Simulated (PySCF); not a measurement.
# C3H9AlF2OS: a tour of settings

Which settings matter for C3H9AlF2OS (`C[S+](C)[AlH2-][O]C(F)F`)?

Programs: PySCF 2.14.0, with density-fitted response routines of our own. Each step states its level of theory. These are calculated values for one molecule in the gas phase, unless marked as measured. Atoms are numbered from 0 throughout.

## Step 1: Starting geometry

17 atoms, charge 0, multiplicity 1; geometry from: GFN2-xTB.

Bonds of the start (Å): C0–S1 1.81, S1–C2 1.81, S1–Al3 2.47, Al3–O4 1.68, O4–C5 1.31, C5–F6 1.37, C5–F7 1.36, C0–H8 1.09, C0–H9 1.09, C0–H10 1.09, C2–H11 1.09, C2–H12 1.09, C2–H13 1.09, Al3–H14 1.56, Al3–H15 1.54, C5–H16 1.10.

## Step 2: NMR shieldings: PBE0/pcSseg-1

What the job is given:

```
{"job": {"kind": "nmr", "xc": "PBE0", "basis": "pcSseg-1"}, "charge": 0, "multiplicity": 1}
C     -2.207368    -1.437163     0.431959
S     -0.961436    -0.848350    -0.748128
C     -1.291862     0.933560    -0.695599
Al     0.817179    -0.690990     0.957679
O      1.968581     0.165908     0.083647
C      2.802659     0.927833    -0.586374
F      2.149397     1.617447    -1.567876
F      3.346189     1.888639     0.203404
H     -2.196795    -2.521296     0.388261
H     -1.958680    -1.104274     1.437983
H     -3.181236    -1.064666     0.129600
H     -0.638976     1.398299    -1.429376
H     -1.069305     1.325311     0.298800
H     -2.330532     1.107276    -0.960109
H     -0.009866     0.121841     1.993800
H      1.119877    -2.192286     1.120470
H      3.635176     0.384942    -1.068050
```

Method: GIAO PBE0/pcSseg-1 NMR shielding, non-relativistic, gas phase.

Run with:

```bash
> OMP_NUM_THREADS=1 python probes_run.py task.json out
```

The driver reads the jobs from task.json and runs them one after another.

The program printed:

```text
coarse grid: 15344 points
cycle   1  E = -1034.3671643264  dE =  8.409e-01  |g| = 9.713e-01  |ddm| = 3.512e+00
cycle   2  E = -1034.2174370648  dE =  1.497e-01  |g| = 1.377e+00  |ddm| = 1.317e+00
cycle   3  E = -1034.5247814423  dE = -3.073e-01  |g| = 8.936e-02  |ddm| = 8.232e-01
cycle   4  E = -1034.5256303662  dE = -8.489e-04  |g| = 6.241e-02  |ddm| = 9.376e-02
cycle   5  E = -1034.5262379210  dE = -6.076e-04  |g| = 7.638e-03  |ddm| = 3.746e-02
cycle   6  E = -1034.5262479968  dE = -1.008e-05  |g| = 1.443e-03  |ddm| = 6.744e-03
cycle   7  E = -1034.5262483993  dE = -4.025e-07  |g| = 5.755e-04  |ddm| = 1.447e-03
final grid: 140024 points
cycle   8  E = -1034.5987995290  dE = -3.884e-05  |g| = 1.156e-02  |ddm| = 2.448e-02
cycle   9  E = -1034.5987813972  dE =  1.813e-05  |g| = 1.512e-02  |ddm| = 1.649e-02
cycle  10  E = -1034.5988262056  dE = -4.481e-05  |g| = 9.025e-04  |ddm| = 9.821e-03
cycle  11  E = -1034.5988263529  dE = -1.473e-07  |g| = 3.540e-04  |ddm| = 9.525e-04
cycle  12  E = -1034.5988263733  dE = -2.032e-08  |g| = 8.767e-05  |ddm| = 2.598e-04
cycle  13  E = -1034.5988263746  dE = -1.333e-09  |g| = 1.769e-05  |ddm| = 7.140e-05
cycle  14  E = -1034.5988263747  dE = -5.593e-11  |g| = 6.127e-06  |ddm| = 1.604e-05
converged SCF energy = -1034.5988263747

GIAO shielding tensors (ppm)
atom      isotropic    diamagn.    paramagn.     s11        s22        s33       span
  0 C      166.809     252.943     -86.134    146.845    162.521    191.060     44.215
  1 S      614.945    1060.478    -445.533    464.755    619.430    760.650    295.895
  2 C      159.771     254.959     -95.187    144.026    149.119    186.169     42.143
  3 Al     440.548     795.926    -355.378    393.123    409.816    518.703    125.580
  4 O      219.179     403.120    -183.941    148.292    250.041    259.204    110.912
  5 C       68.197     230.241    -162.044     48.604     77.206     78.782     30.178
  6 F      253.913     476.837    -222.924    156.501    238.591    366.647    210.146
  7 F      248.448     470.569    -222.121    151.040    235.178    359.124    208.084
  8 H       29.711      29.613       0.098     24.526     26.084     38.524     13.998
  9 H       29.088      31.013      -1.926     23.451     28.576     35.236     11.786
 10 H       29.957      29.607       0.350     24.738     27.329     37.805     13.067
 11 H       28.900      32.114      -3.215     23.526     26.700     36.474     12.948
 12 H       28.821      32.930      -4.109     24.581     27.753     34.130      9.549
 13 H       29.696      31.033      -1.337     24.280     27.181     37.626     13.345
 14 H       27.743      31.493      -3.750     24.765     27.088     31.376      6.611
 15 H       27.488      30.307      -2.819     23.750     25.580     33.135      9.385
 16 H       25.018      24.663       0.354     21.752     22.773     30.528      8.776
```

Run time: 35 s. Hardware: 1 thread of Intel Xeon Platinum 8488C, shared host; peak memory 0.85 GiB.

The references, computed at this level on geometries of the same kind, shield at (ppm): ¹H TMS 31.72, ¹³C TMS 186.9, ¹⁹F CFCl3 170.9, ¹⁷O H2O 336.1, ³³S CS2 504, ²⁷Al AlH4- 490.0. Their shielding less the atom's gives the shift. The references are single molecules in the gas phase, so shifts against H2O, NH3, PH3, H3PO4 or CFCl3 are not on the usual liquid scales and can be off by tens of ppm. Shifts against hydride references such as AlH4− lie on their own scale. Atoms listed in one row are averaged.

| atoms | environment | σ (ppm) | δ (ppm) |
| --- | --- | --- | --- |
| C5 | sp3 CH bonded to 2 F and O | 68.2 | 118.7 |
| C0, C2 | methyl carbon bonded to S | 163.3 | 23.6 |
| H16 | hydrogen on an sp3 CH bonded to 2 F and O | 25.02 | 6.70 |
| H14, H15 | hydrogen on an aluminium bonded to O, S | 27.62 | 4.10 |
| H8, H9, H10, H11, H12, H13 | hydrogen on a methyl carbon bonded to S | 29.36 | 2.35 |
| S1 | sulfur bonded to 2 C, Al | 615 | -111 |
| Al3 | aluminium bonded to O, S, 2 H | 440.5 | 49.4 |
| O4 | oxygen bonded to C, Al | 219.2 | 116.9 |
| F6, F7 | fluorine of a CF2 group | 251.2 | -80.2 |

The run also stored atomic charges by several schemes (e):

```
 atoms  Mulliken    IAO  Hirshfeld  ESP fit
C0, C2     -0.38  -0.50      -0.10    -0.42
    S1     -0.10   0.28       0.16    -0.02
   Al3      0.94   0.72       0.38     0.79
    O4     -0.71  -0.63      -0.29    -0.46
    C5      0.73   0.62       0.20     0.50
F6, F7     -0.32  -0.33      -0.13    -0.25
```

Mayer bond orders: C0–S1 0.97, S1–C2 0.96, S1–Al3 0.34, Al3–O4 0.71, O4–C5 1.11, C5–F6 0.94, C5–F7 0.96.

## Step 3: Ultraviolet spectrum: PBE0/def2-SVPD

Same as in step 2 but for these lines:

```diff
@@ -1,2 +1,2 @@
-{"job": {"kind": "nmr", "xc": "PBE0", "basis": "pcSseg-1"}, "charge": 0, "multiplicity": 1}
+{"job": {"kind": "uv", "xc": "PBE0", "basis": "def2-SVPD", "nstates": 6, "ntriplets": 2}, "charge": 0, "multiplicity": 1}
 C     -2.207368    -1.437163     0.431959
```

With the program's defaults for keys left out, this is: TDDFT PBE0/def2-SVPD, vertical, gas phase, core orbitals frozen in the response.

The program printed:

```text
coarse grid: 15344 points
cycle   1  E = -1033.9153508963  dE =  7.863e-01  |g| = 9.146e-01  |ddm| = 6.071e+00
cycle   2  E = -1033.7637716730  dE =  1.516e-01  |g| = 1.317e+00  |ddm| = 2.500e+00
cycle   3  E = -1034.0652913197  dE = -3.015e-01  |g| = 8.964e-02  |ddm| = 1.526e+00
cycle   4  E = -1034.0662340090  dE = -9.427e-04  |g| = 6.167e-02  |ddm| = 1.584e-01
cycle   5  E = -1034.0668906793  dE = -6.567e-04  |g| = 7.515e-03  |ddm| = 5.702e-02
cycle   6  E = -1034.0669017301  dE = -1.105e-05  |g| = 1.708e-03  |ddm| = 1.784e-02
cycle   7  E = -1034.0669023756  dE = -6.455e-07  |g| = 4.398e-04  |ddm| = 4.121e-03
final grid: 140024 points
cycle   8  E = -1034.1954515990  dE = -4.209e-05  |g| = 1.095e-02  |ddm| = 1.221e-01
cycle   9  E = -1034.1954346857  dE =  1.691e-05  |g| = 1.425e-02  |ddm| = 3.023e-02
cycle  10  E = -1034.1954769056  dE = -4.222e-05  |g| = 8.262e-04  |ddm| = 1.722e-02
cycle  11  E = -1034.1954770522  dE = -1.465e-07  |g| = 3.158e-04  |ddm| = 1.752e-03
cycle  12  E = -1034.1954770693  dE = -1.715e-08  |g| = 9.705e-05  |ddm| = 4.299e-04
cycle  13  E = -1034.1954770712  dE = -1.893e-09  |g| = 1.687e-05  |ddm| = 1.729e-04
cycle  14  E = -1034.1954770713  dE = -5.116e-11  |g| = 7.143e-06  |ddm| = 3.473e-05
converged SCF energy = -1034.1954770713

Static polarisability (au): isotropic 91.412, principal 80.159 91.908 102.168

Singlet excitations
state   eV       nm        f      main configurations
  1   6.2876    197.2   0.00784   H->L 0.78, H-1->L 0.16
  2   6.5689    188.7   0.00154   H-1->L 0.69, H->L 0.16
  3   6.8423    181.2   0.00268   H->L+1 0.78
  4   7.1143    174.3   0.04300   H->L+2 0.90
  5   7.1954    172.3   0.05610   H-1->L+1 0.62, H->L+3 0.27
  6   7.3582    168.5   0.09849   H->L+3 0.52, H-1->L+1 0.23, H->L+1 0.08

Triplet excitations (Tamm-Dancoff, eV): 5.9093 6.1604
```

Run time: 54 s. Hardware: 1 thread of Intel Xeon Platinum 8488C, shared host; peak memory 0.98 GiB.

The orbitals next to the gap, with their largest atomic shares:

```
orbital     eV                         atoms
 HOMO−3  -9.58     O4 45 %, S1 18 %, F6 10 %
 HOMO−2  -9.39     O4 44 %, C5 12 %, H16 9 %
 HOMO−1  -8.21   S1 46 %, Al3 13 %, H14 13 %
   HOMO  -7.75  Al3 28 %, H15 28 %, H14 15 %
   LUMO  -0.24    S1 43 %, C0 14 %, Al3 11 %
 LUMO+1   0.15    S1 41 %, C2 13 %, Al3 10 %
 LUMO+2   0.42     S1 35 %, Al3 25 %, C0 9 %
```

With each of the 6 states as a Gaussian band of 0.4 eV half-width at 1/e, the curve within the window shown has maxima at 171 nm (ε 7,500) L/(mol cm). Beyond the last state computed it falls off for lack of states. The curve at chosen wavelengths:

```json
{"nm": "162", "ε (L/mol/cm)": "3144"}
{"nm": "164", "ε (L/mol/cm)": "4517"}
{"nm": "166", "ε (L/mol/cm)": "5857"}
{"nm": "169", "ε (L/mol/cm)": "7259"}
{"nm": "171", "ε (L/mol/cm)": "7533"}
{"nm": "173", "ε (L/mol/cm)": "7237"}
{"nm": "175", "ε (L/mol/cm)": "6477"}
{"nm": "178", "ε (L/mol/cm)": "4867"}
{"nm": "180", "ε (L/mol/cm)": "3752"}
{"nm": "182", "ε (L/mol/cm)": "2765"}
{"nm": "184", "ε (L/mol/cm)": "1974"}
{"nm": "187", "ε (L/mol/cm)": "1171"}
{"nm": "189", "ε (L/mol/cm)": "852"}
{"nm": "191", "ε (L/mol/cm)": "656"}
{"nm": "193", "ε (L/mol/cm)": "539"}
{"nm": "196", "ε (L/mol/cm)": "442"}
{"nm": "198", "ε (L/mol/cm)": "397"}
{"nm": "200", "ε (L/mol/cm)": "354"}
{"nm": "202", "ε (L/mol/cm)": "310"}
{"nm": "205", "ε (L/mol/cm)": "240"}
{"nm": "207", "ε (L/mol/cm)": "194"}
{"nm": "209", "ε (L/mol/cm)": "152"}
{"nm": "211", "ε (L/mol/cm)": "115"}
{"nm": "214", "ε (L/mol/cm)": "72"}
{"nm": "216", "ε (L/mol/cm)": "51"}
{"nm": "218", "ε (L/mol/cm)": "35"}
```

Further results of this job:

| property | computed |
| --- | --- |
| dipole moment (D) | 4.83 |
| polarisability (Å³) | 13.55 |
| HOMO–LUMO gap (eV) | 7.51 |
| −ε(HOMO) (eV) | 7.75 |

## Step 4: J couplings: B97-D/6-311G**

Same as in step 3 but for these lines:

```diff
@@ -1,2 +1,2 @@
-{"job": {"kind": "uv", "xc": "PBE0", "basis": "def2-SVPD", "nstates": 6, "ntriplets": 2}, "charge": 0, "multiplicity": 1}
+{"job": {"kind": "j", "xc": "B97-D", "basis": "6-311G**", "scf": {"damp": 0.1}}, "charge": 0, "multiplicity": 1}
 C     -2.207368    -1.437163     0.431959
```

With the program's defaults for keys left out, this is: B97-D/6-311G** indirect spin-spin coupling, non-relativistic, gas phase.

The program printed:

```text
damping 0.10 in the first 6 cycles
final grid: 140024 points
cycle   1  E = -1034.9739968267  dE =  7.714e-01  |g| = 1.192e+00  |ddm| = 3.165e+00
cycle   2  E = -1034.6325984585  dE =  3.414e-01  |g| = 1.829e+00  |ddm| = 1.855e+00
cycle   3  E = -1034.1424332307  dE =  4.902e-01  |g| = 2.599e+00  |ddm| = 2.372e+00
cycle   4  E = -1029.1619967615  dE =  4.980e+00  |g| = 4.115e+00  |ddm| = 8.429e+00
cycle   5  E = -991.2443345078  dE =  3.792e+01  |g| = 1.108e+01  |ddm| = 1.377e+01
cycle   6  E = -751.7218232616  dE =  2.395e+02  |g| = 2.056e+01  |ddm| = 5.754e+01
cycle   7  E = -348.3031113899  dE =  4.034e+02  |g| = 3.485e+01  |ddm| = 6.449e+01
cycle   8  E = -936.1511082088  dE = -5.878e+02  |g| = 1.455e+01  |ddm| = 3.329e+01
cycle   9  E = -880.9962564465  dE =  5.515e+01  |g| = 1.678e+01  |ddm| = 6.651e+01
cycle  10  E = -932.2504650543  dE = -5.125e+01  |g| = 1.237e+01  |ddm| = 6.951e+01
cycle  11  E = -988.3777312787  dE = -5.613e+01  |g| = 9.120e+00  |ddm| = 3.146e+01
cycle  12  E = -1004.9983538980  dE = -1.662e+01  |g| = 8.058e+00  |ddm| = 1.917e+01
cycle  13  E = -1031.2930910410  dE = -2.629e+01  |g| = 3.036e+00  |ddm| = 9.898e+00
cycle  14  E = -1024.6708287079  dE =  6.622e+00  |g| = 5.047e+00  |ddm| = 1.065e+01
cycle  15  E = -1035.0270526021  dE = -1.036e+01  |g| = 9.722e-01  |ddm| = 9.002e+00
cycle  16  E = -1035.0218905605  dE =  5.162e-03  |g| = 9.446e-01  |ddm| = 1.291e+00
cycle  17  E = -1035.2045647125  dE = -1.827e-01  |g| = 1.768e-01  |ddm| = 6.535e-01
cycle  18  E = -1035.2085634287  dE = -3.999e-03  |g| = 1.151e-01  |ddm| = 1.755e-01
cycle  19  E = -1035.2113533247  dE = -2.790e-03  |g| = 4.659e-02  |ddm| = 1.255e-01
cycle  20  E = -1035.2116623544  dE = -3.090e-04  |g| = 1.505e-02  |ddm| = 4.163e-02
cycle  21  E = -1035.2117121568  dE = -4.980e-05  |g| = 4.701e-03  |ddm| = 1.798e-02
cycle  22  E = -1035.2117171897  dE = -5.033e-06  |g| = 1.045e-03  |ddm| = 4.841e-03
cycle  23  E = -1035.2117173678  dE = -1.781e-07  |g| = 5.369e-04  |ddm| = 1.256e-03
cycle  24  E = -1035.2117174236  dE = -5.581e-08  |g| = 6.129e-05  |ddm| = 3.797e-04
cycle  25  E = -1035.2117174241  dE = -5.152e-10  |g| = 3.643e-05  |ddm| = 8.671e-05
cycle  26  E = -1035.2117174244  dE = -2.967e-10  |g| = 1.063e-05  |ddm| = 3.893e-05
converged SCF energy = -1035.2117174244

Indirect spin-spin couplings (Hz)
  i      j    bonds     total        FC       PSO       DSO        SD
  0 C    1 S    1    -14.390   -15.501     1.074     0.037         -
  0 C    2 C    2     -1.098    -1.068    -0.032     0.003         -
  0 C    3 Al   2      4.665     4.649    -0.014     0.030         -
  0 C    4 O    3     -0.931    -1.019     0.063     0.025         -
  0 C    8 H    1    125.848   124.368     0.731     0.750         -
  0 C    9 H    1    131.307   129.923     0.582     0.802         -
  0 C   10 H    1    129.061   127.581     0.713     0.767         -
  0 C   11 H    3      8.888     9.057     0.278    -0.447         -
  0 C   12 H    3      1.284     1.234    -0.013     0.064         -
  0 C   13 H    3      3.381     3.303    -0.004     0.082         -
  0 C   14 H    3      5.141     5.057    -0.105     0.188         -
  0 C   15 H    3      0.084     0.050    -0.028     0.062         -
  1 S    2 C    1    -14.523   -15.593     1.031     0.039         -
  1 S    5 C    3     -0.140    -0.137    -0.001    -0.002         -
  1 S    7 F    4      0.395     0.403     0.105    -0.050    -0.063
  1 S    8 H    2      6.349     5.967     0.408    -0.025         -
  1 S    9 H    2      0.376     0.184     0.224    -0.032         -
  1 S   10 H    2      0.615     0.366     0.286    -0.037         -
  1 S   11 H    2      6.390     5.996     0.403    -0.009         -
  1 S   12 H    2      0.281     0.127     0.177    -0.022         -
  1 S   13 H    2      0.644     0.437     0.241    -0.033         -
  1 S   14 H    2      1.628     1.684    -0.067     0.011         -
  1 S   15 H    2      7.548     7.615    -0.081     0.014         -
  2 C    3 Al   2     -0.571    -0.484    -0.118     0.032         -
  2 C    4 O    3      0.104     0.104     0.027    -0.027         -
  2 C    6 F    5      1.442     1.394    -0.226     0.188     0.086
  2 C    8 H    3      7.956     8.136     0.279    -0.459         -
  2 C    9 H    3      0.836     0.809    -0.011     0.038         -
  2 C   10 H    3      3.667     3.581    -0.028     0.114         -
  2 C   11 H    1    128.763   127.381     0.544     0.838         -
  2 C   12 H    1    132.647   131.287     0.494     0.867         -
  2 C   13 H    1    126.627   125.130     0.695     0.802         -
  2 C   14 H    3      7.651     7.572    -0.134     0.212         -
  2 C   15 H    3      3.139     3.340     0.109    -0.309         -
  2 C   16 H    5      0.175     0.216     0.161    -0.203         -
  3 Al   5 C    2      4.623     4.341     0.370    -0.088         -
  3 Al   6 F    3     -2.344    -1.219    -0.882    -0.196    -0.047
  3 Al   7 F    3     -2.689    -1.783    -0.796    -0.203     0.093
  3 Al   8 H    3     -0.211    -0.158    -0.037    -0.016         -
  3 Al   9 H    3      3.236     3.158    -0.274     0.352         -
  3 Al  10 H    3      5.361     5.417     0.204    -0.260         -
  3 Al  11 H    3     -0.164    -0.095    -0.058    -0.010         -
  3 Al  12 H    3      2.042     1.968    -0.282     0.356         -
  3 Al  13 H    3      2.210     2.311     0.177    -0.278         -
  3 Al  14 H    1    274.353   275.382    -1.530     0.501         -
  3 Al  15 H    1    275.332   276.418    -1.544     0.458         -
  3 Al  16 H    3      2.610     2.549     0.392    -0.331         -
  4 O    5 C    1      8.156     3.846     4.537    -0.227         -
  4 O    6 F    2      5.621     1.007     7.312    -0.026    -2.672
  4 O    7 F    2      4.876     0.556     6.968    -0.008    -2.639
  4 O    9 H    4     -0.266    -0.333     0.002     0.065         -
  4 O   10 H    4     -0.829    -0.896    -0.061     0.128         -
  4 O   14 H    2     -7.957    -8.096     0.077     0.062         -
  4 O   15 H    2     -9.779    -9.898     0.058     0.061         -
  4 O   16 H    2    -10.800   -11.086     0.238     0.047         -
  5 C    6 F    1   -348.615  -339.626   -19.839     1.262     9.588
  5 C    7 F    1   -359.237  -346.032   -23.306     1.237     8.863
  5 C   14 H    3      0.025     0.112     0.123    -0.210         -
  5 C   15 H    3      1.856     1.934     0.139    -0.218         -
  5 C   16 H    1    198.358   197.343    -0.725     1.741         -
  6 F    7 F    2     -2.900   -57.456    -3.484    -0.304    58.344
  6 F    8 H    6     -0.154     0.157     0.362    -0.659    -0.015
  6 F    9 H    6     -0.251     0.047     0.218    -0.494    -0.022
  6 F   10 H    6     -0.363    -0.124     0.300    -0.541     0.002
  6 F   11 H    6      2.319     1.735    -1.761     1.998     0.347
  6 F   12 H    6     -0.444    -0.383    -0.544     0.477     0.006
  6 F   13 H    6      0.316     0.314     0.234    -0.326     0.094
  6 F   14 H    4     -1.138    -0.636     0.148    -0.553    -0.097
  6 F   15 H    4      1.390     1.674     0.673    -1.007     0.050
  6 F   16 H    2     76.316    81.837    -1.589    -0.597    -3.334
  7 F    8 H    6     -0.262     0.003     0.432    -0.710     0.013
  7 F    9 H    6     -0.238     0.010     0.193    -0.429    -0.012
  7 F   13 H    6     -0.285    -0.071     0.527    -0.717    -0.024
  7 F   14 H    4     -0.627    -0.255    -0.122    -0.176    -0.074
  7 F   16 H    2     72.755    78.534    -1.759    -0.703    -3.317
  8 H    9 H    2    -12.100   -12.223     2.437    -2.314         -
  8 H   10 H    2    -12.976   -13.035     2.526    -2.467         -
  8 H   11 H    4      1.259     1.837     1.315    -1.892         -
  8 H   12 H    4     -0.924    -0.546     1.093    -1.471         -
  8 H   13 H    4     -0.583    -0.245     1.000    -1.338         -
  8 H   14 H    4     -0.157    -0.099     0.426    -0.485         -
  8 H   15 H    4      0.645     0.368    -0.410     0.687         -
  8 H   16 H    6     -0.237    -0.005     0.416    -0.648         -
  9 H   10 H    2     -9.749    -9.843     2.475    -2.381         -
  9 H   11 H    4     -0.943    -0.564     1.040    -1.418         -
  9 H   12 H    4      0.736     0.358    -0.967     1.345         -
  9 H   14 H    4     -0.484    -1.425    -1.685     2.627         -
  9 H   15 H    4      0.233     0.114    -0.388     0.507         -
  9 H   16 H    6     -0.276     0.008     0.517    -0.802         -
 10 H   11 H    4     -0.552    -0.236     0.975    -1.291         -
 10 H   13 H    4      0.538     0.069    -1.246     1.714         -
 10 H   14 H    4     -0.308    -0.321     0.432    -0.418         -
 10 H   15 H    4     -0.397    -0.110     0.806    -1.093         -
 10 H   16 H    6     -0.247     0.025     0.612    -0.885         -
 11 H   12 H    2    -12.511   -12.733     2.142    -1.921         -
 11 H   13 H    2    -12.953   -13.072     2.360    -2.241         -
 11 H   14 H    4     -0.237    -0.205     0.299    -0.331         -
 11 H   15 H    4     -0.788    -0.177     0.572    -1.183         -
 12 H   13 H    2     -9.195    -9.326     2.365    -2.234         -
 12 H   14 H    4     -0.615    -1.609    -1.830     2.824         -
 12 H   15 H    4     -0.539     0.163     0.377    -1.079         -
 12 H   16 H    6     -0.199     0.010     0.785    -0.995         -
 13 H   15 H    4      0.904     1.465     0.808    -1.369         -
 13 H   16 H    6     -0.185     0.061     0.846    -1.092         -
 14 H   15 H    2     20.184    21.463     0.588    -1.867         -
 14 H   16 H    4      0.360     0.831     0.979    -1.450         -
 15 H   16 H    4     -0.191    -0.054     0.220    -0.357         -
```

Wall time 80 s (1 thread of Intel Xeon Platinum 8488C, shared host); peak memory 0.75 GiB.

This basis has no tight s functions, so the Fermi-contact terms are rough.

Beyond four bonds or across contacts, the largest of 1 Hz or more: F6–H11 2.3 Hz, C2–F6 1.4 Hz.

Couplings of 1 Hz or more over one to four bonds, nine at most for each number, with means over like pairs (isotopes 27Al, 13C, 19F, 1H, 17O, 33S):

```
   pair  bonds  J (Hz)  Fermi contact (Hz)
  C5–F6      1  -353.9              -342.8
Al3–H14      1   274.8               275.9
 C5–H16      1   198.4               197.3
  C0–H8      1   129.0               127.6
  C0–S1      1   -14.5               -15.5
  O4–C5      1     8.2                 3.8
 F6–H16      2    74.5                80.2
H14–H15      2    20.2                21.5
  H8–H9      2   -11.6               -11.7
 O4–H16      2   -10.8               -11.1
 O4–H14      2    -8.9                -9.0
  O4–F6      2     5.2                 0.8
 Al3–C5      2     4.6                 4.3
 S1–H14      2     4.6                 4.6
  F6–F7      2    -2.9               -57.5
 C0–H11      3     4.3                 4.4
 C0–H14      3     4.0                 4.0
Al3–H16      3     2.6                 2.5
 Al3–F6      3    -2.5                -1.5
 Al3–H8      3     2.1                 2.1
```

Means hide unlike values in this fixed geometry: S1–H14 from 1.6 to 7.5 Hz; C0–H11 from 0.8 to 8.9 Hz; C0–H14 from 0.1 to 7.7 Hz. They hold only if the pairs exchange fast.

The spin-dipole term was solved for some atoms only; pairs without it lack that part.

The response was solved for the nuclei of C, F, H alone, so couplings that need other nuclei can be missing.

Quadrupole couplings from the field gradients of the same density:

```csv
atom,isotope,eQq/h (MHz),η
S1,33S,36.7,0.72
Al3,27Al,28.3,0.67
O4,17O,-9.832,0.15
```

Shifts (PBE0/pcSseg-1, unscaled) and these couplings together give the proton spectrum at 600 MHz below. Couplings to quadrupolar nuclei are left out.

¹H NMR δ 6.70 (t, J = 74.5 Hz, 1H), 4.10 (br, 2H), 2.35 (s, 6H).

(Continued in part 2 of 2.)
